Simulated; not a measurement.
# The first electron to leave Ts¹⁰⁺

Ts¹⁰⁺ stands in [Rn] 5f14 6d7. From which sub-shell is an electron easiest to take? Each removal is a run of its own. The parent's configuration is the lowest that an earlier search found at this level.

The numbers are computed with a radial shooting solver on a logarithmic mesh, Libxc functionals (non-relativistic Kohn-Sham, PBE, spin-polarised, spherical densities, point nucleus; open shells are filled with parallel spins first), except any that are marked as measured or tabulated.

1 further run of the same task is left out (set aside as unsound or not needed).

## (1) What is computed

- element: tennessine (Z = 117)
- charge: +10
- electrons: 107
- configuration: [Rn] 5f14 6d7

The outer shells:

Ts¹⁰⁺
```
[Rn] core
5f [↑↓][↑↓][↑↓][↑↓][↑↓][↑↓][↑↓]
6d [↑↓][↑↓][↑ ][↑ ][↑ ]
```

In the logs a row gives level, spin channel, occupation and eigenvalue; Etot, Ekin, Encl (electron-nucleus), Eh (Hartree) and Exc are energies, all in hartree; err is the last residual, it the number of iterations.

## (2) The parent, Ts¹⁰⁺

The parent was computed earlier with the same settings: E = -45381.359795 hartree. Its outer levels (eV):

| level | occupation | energy (eV) |
| --- | --- | --- |
| 5f up | 7 | -308.33 |
| 5f down | 7 | -307.82 |
| 6s up | 1 | -252.72 |
| 6s down | 1 | -250.40 |
| 6p up | 3 | -220.14 |
| 6p down | 3 | -217.70 |
| 6d up | 5 | -164.56 |
| 6d down | 2 | -161.99 |

## (3) Remove 6d: [Rn] 5f14 6d6

Settings of this run:

```text
Z 117
configuration [Rn] 5f14 6d6
relativity non-relativistic
functional pbe,pbe
spin polarised
nucleus point
```

What it wrote:

```text
1s      1   1.0000       -6087.44692784
2s      1   1.0000       -1114.23436946
2p      1   3.0000       -1086.49929916
3s      1   1.0000        -309.61361665
3p      1   3.0000        -295.31919373
3d      1   5.0000        -268.58822371
4s      1   1.0000         -94.30483479
4p      1   3.0000         -87.16558974
4d      1   5.0000         -73.72303186
4f      1   7.0000         -54.73339115
5s      1   1.0000         -28.90400693
5p      1   3.0000         -25.69029801
5d      1   5.0000         -19.80226080
5f      1   7.0000         -12.10043618
6s      1   1.0000         -10.01241421
6p      1   3.0000          -8.80443751
6d      1   5.0000          -6.73120275
1s      2   1.0000       -6087.44670674
2s      2   1.0000       -1114.21970968
2p      2   3.0000       -1086.48771008
3s      2   1.0000        -309.60723374
3p      2   3.0000        -295.31334978
3d      2   5.0000        -268.57908514
4s      2   1.0000         -94.29666072
4p      2   3.0000         -87.15672156
4d      2   5.0000         -73.71207665
4f      2   7.0000         -54.72294161
5s      2   1.0000         -28.88640361
5p      2   3.0000         -25.67236965
5d      2   5.0000         -19.78244748
5f      2   7.0000         -12.07385202
6s      2   1.0000          -9.89181485
6p      2   3.0000          -8.67695710
6d      2   1.0000          -6.59709038
Etot -45375.085581382504
Ekin 45368.435579879166
Encl -106775.9459782776
Eh 16669.427717508508
Exc -637.0029004925849
err 1.3588238496670728e-08
it 14
```

E − E(parent) = 170.73 eV.

## (4) Remove 6p: [Hg] 5f14 6p5 6d7

Settings of this run:

```text
Z 117
configuration [Hg] 5f14 6p5 6d7
relativity non-relativistic
functional pbe,pbe
spin polarised
nucleus point
```

What it wrote:

```text
1s      1   1.0000       -6087.53398282
2s      1   1.0000       -1114.29991167
2p      1   3.0000       -1086.56746798
3s      1   1.0000        -309.68017530
3p      1   3.0000        -295.38620046
3d      1   5.0000        -268.65361358
4s      1   1.0000         -94.37213181
4p      1   3.0000         -87.23298662
4d      1   5.0000         -73.78996708
4f      1   7.0000         -54.80030508
5s      1   1.0000         -28.96884491
5p      1   3.0000         -25.75498835
5d      1   5.0000         -19.86635328
5f      1   7.0000         -12.16303723
6s      1   1.0000         -10.05440717
6p      1   3.0000          -8.84284745
6d      1   5.0000          -6.76151961
1s      2   1.0000       -6087.53000158
2s      2   1.0000       -1114.28700621
2p      2   3.0000       -1086.55557119
3s      2   1.0000        -309.67341628
3p      2   3.0000        -295.37928474
3d      2   5.0000        -268.64424903
4s      2   1.0000         -94.36269958
4p      2   3.0000         -87.22275626
4d      2   5.0000         -73.77816053
4f      2   7.0000         -54.78917462
5s      2   1.0000         -28.94931356
5p      2   3.0000         -25.73490803
5d      2   5.0000         -19.84399492
5f      2   7.0000         -12.13280150
6s      2   1.0000          -9.92903688
6p      2   2.0000          -8.71276205
6d      2   2.0000          -6.62968221
Etot -45373.004096339166
Ekin 45366.357640279166
Encl -106765.3731146417
Eh 16662.884530081097
Exc -636.873152057726
err 1.3292795281118322e-08
it 14
```

E − E(parent) = 227.37 eV.

## (5) Remove 6s: [Xe] 4f14 5d10 5f14 6s1 6p6 6d7

Settings of this run:

```text
Z 117
configuration [Xe] 4f14 5d10 5f14 6s1 6p6 6d7
relativity non-relativistic
functional pbe,pbe
spin polarised
nucleus point
```

What it wrote:

```text
1s      1   1.0000       -6087.55784185
2s      1   1.0000       -1114.32615218
2p      1   3.0000       -1086.59212715
3s      1   1.0000        -309.70873735
3p      1   3.0000        -295.41431301
3d      1   5.0000        -268.68152287
4s      1   1.0000         -94.40167557
4p      1   3.0000         -87.26240608
4d      1   5.0000         -73.81937619
4f      1   7.0000         -54.82977450
5s      1   1.0000         -28.99731550
5p      1   3.0000         -25.78331947
5d      1   5.0000         -19.89440267
5f      1   7.0000         -12.19022091
6s      1   1.0000         -10.07041034
6p      1   3.0000          -8.85719379
6d      1   5.0000          -6.77234586
1s      2   1.0000       -6087.55325838
2s      2   1.0000       -1114.31224117
2p      2   3.0000       -1086.58045720
3s      2   1.0000        -309.70132666
3p      2   3.0000        -295.40722786
3d      2   5.0000        -268.67205233
4s      2   1.0000         -94.39154895
4p      2   3.0000         -87.25168492
4d      2   5.0000         -73.80716050
4f      2   7.0000         -54.81829007
5s      2   1.0000         -28.97665885
5p      2   3.0000         -25.76204398
5d      2   5.0000         -19.87054710
5f      2   7.0000         -12.15795931
6s      2   0.0000          -9.94392366
6p      2   3.0000          -8.72710455
6d      2   2.0000          -6.64264624
Etot -45371.78754872443
Ekin 45365.142166886035
Encl -106760.2458476877
Eh 16660.137803136568
Exc -636.8216710593375
err 1.3031825884168072e-08
it 14
```

E − E(parent) = 260.47 eV.

## (6) Remove 5f: [Rn] 5f13 6d7

Settings of this run:

```text
Z 117
configuration [Rn] 5f13 6d7
relativity non-relativistic
functional pbe,pbe
spin polarised
nucleus point
```

What it wrote:

```text
1s      1   1.0000       -6087.90921254
2s      1   1.0000       -1114.72751089
2p      1   3.0000       -1086.98449259
3s      1   1.0000        -310.13949065
3p      1   3.0000        -295.84491871
3d      1   5.0000        -269.11197844
4s      1   1.0000         -94.78917160
4p      1   3.0000         -87.65039620
4d      1   5.0000         -74.20991460
4f      1   7.0000         -55.23263485
5s      1   1.0000         -29.31298268
5p      1   3.0000         -26.09325426
5d      1   5.0000         -20.19172940
5f      1   7.0000         -12.46152910
6s      1   1.0000         -10.15018745
6p      1   3.0000          -8.92579696
6d      1   5.0000          -6.82045249
1s      2   1.0000       -6087.90902486
2s      2   1.0000       -1114.71414619
2p      2   3.0000       -1086.97432395
3s      2   1.0000        -310.11742511
3p      2   3.0000        -295.82438199
3d      2   5.0000        -269.09263192
4s      2   1.0000         -94.77546815
4p      2   3.0000         -87.63601666
4d      2   5.0000         -74.19320806
4f      2   7.0000         -55.21200489
5s      2   1.0000         -29.26088098
5p      2   3.0000         -26.04100396
5d      2   5.0000         -20.13848268
5f      2   6.0000         -12.40516147
6s      2   1.0000         -10.05045838
6p      2   3.0000          -8.82334462
6d      2   2.0000          -6.71711837
Etot -45369.50341414885
Ekin 45362.859054450906
Encl -106722.37650586732
Eh 16626.135326445106
Exc -636.1212891775407
err 1.2900887210348974e-08
it 14
```

E − E(parent) = 322.63 eV.

## (7) What came out

| case | final configuration | Δ-SCF (eV) | −ε of the level emptied (eV) |
| --- | --- | --- | --- |
| remove 6d | [Rn] 5f14 6d6 | 170.73 | 161.99 |
| remove 6p | [Hg] 5f14 6p5 6d7 | 227.37 | 217.70 |
| remove 6s | [Xe] 4f14 5d10 5f14 6s1 6p6 6d7 | 260.47 | 250.40 |
| remove 5f | [Rn] 5f13 6d7 | 322.63 | 307.82 |

**Reading.** Removal from 6d costs least (170.73 eV), ahead of 6p (227.37 eV). 6d is also the highest occupied level of the parent.

Time and hardware: 5 timed runs behind this took 0.2 to 0.22 s of wall time each (median 0.21 s), on one thread (processor not recorded).
